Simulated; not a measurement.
**Ba3Mo: what a guessed cell relaxes into**

The task: take a trial cell of Ba3Mo to zero force and stress.

Computed with an electronic-structure code (DFT PBE, scalar-relativistic, plane waves, PAW, unless a step's input says otherwise).

**1. Starting point**

Symmetry: P6/mmm, No. 191, hexagonal system. The conventional cell has a = 6.357 Å, b = 6.357 Å, c = 4.388 Å, α = 90.00°, β = 90.00°, γ = 120.00°. Ba (site symmetry mmm) is surrounded by 4 Ba at 3.18 Å and 2 Mo at 3.18 Å. Mo (site symmetry 6/mmm) is surrounded by 6 Ba at 3.18 Å.

Structure file:

```
Ba Mo
1.0
     6.35660    0.00000    0.00000
    -3.17830    5.50498    0.00000
     0.00000    0.00000    4.38804
Ba Mo
3 1
Direct
  0.50000 0.00000 0.00000
  0.00000 0.50000 0.00000
  0.50000 0.50000 0.00000
  0.00000 0.00000 0.00000
```

Recipe of the guess: random cell by space group and Wyckoff sites (P6/mmm, No. 191). Its size is a rough estimate.

**2. Probe: one point on a coarse mesh**

input.yaml reads:

```yaml
crystal:
  lattice:
    - [6.35660102, 0.0, 0.0]
    - [-3.17830051, 5.50497796, 0.0]
    - [0.0, 0.0, 4.38803553]
  atoms:
    - { symbol: Ba, position: [0.5, 0.0, 0.0] }
    - { symbol: Ba, position: [0.0, 0.5, 0.0] }
    - { symbol: Ba, position: [0.5, 0.5, 0.0] }
    - { symbol: Mo, position: [0.0, 0.0, 0.0] }
basis:
  ecutwfc: 420
kpoints:
  mp_grid: { grid: [3, 3, 4] }
hamiltonian:
  xc: pbe
scf:
  occupations: { method: gaussian, width: 0.1 }
  lower_state_search: "off"
output:
  forces: true
  stress: true
  eigenvalues: true
```

On the command line:

```bash
$ dft run input.yaml --threads 1 --pin off --max-ram 2048MiB --backend cpu --events-out ev --progress --plain --runs-dir out
```

Further runs follow: rough relaxation on the coarse mesh; final relaxation.

Before running it: what results should come out? Wanted: conventional cell; volume; energy over the elements; gap on the mesh.

The runs gave:

| quantity | value |
| --- | --- |
| symmetry at the end (tolerance 0.05 Å) | space group P6/mmm (No. 191) |
| conventional cell | a = 7.038 Å, b = 7.038 Å, c = 3.299 Å, α = 90.00°, β = 90.00°, γ = 120.00° |
| volume | 35.38 Å³/atom |
| energy over the elements | +1.27 eV/atom |
| gap on the mesh | none (metal) |

In words: The space group P6/mmm (No. 191) is kept, and the volume per atom shrinks by 7.8 %. With a positive formation energy it can't be a ground state. Symmetry constrained the relaxation, so the end can be a saddle point. Spin-orbit coupling is left out, which matters for the bands of Ba.

Wall times with 4 atoms in the input, where recorded: PBE single point, 5.8 s; PBE cell relaxation (3 runs), 26 s to 2.9 min each. They ran on one thread of Arm Neoverse N1. Each time covers all that its run computed. The hosts were shared, and the program was a development build.
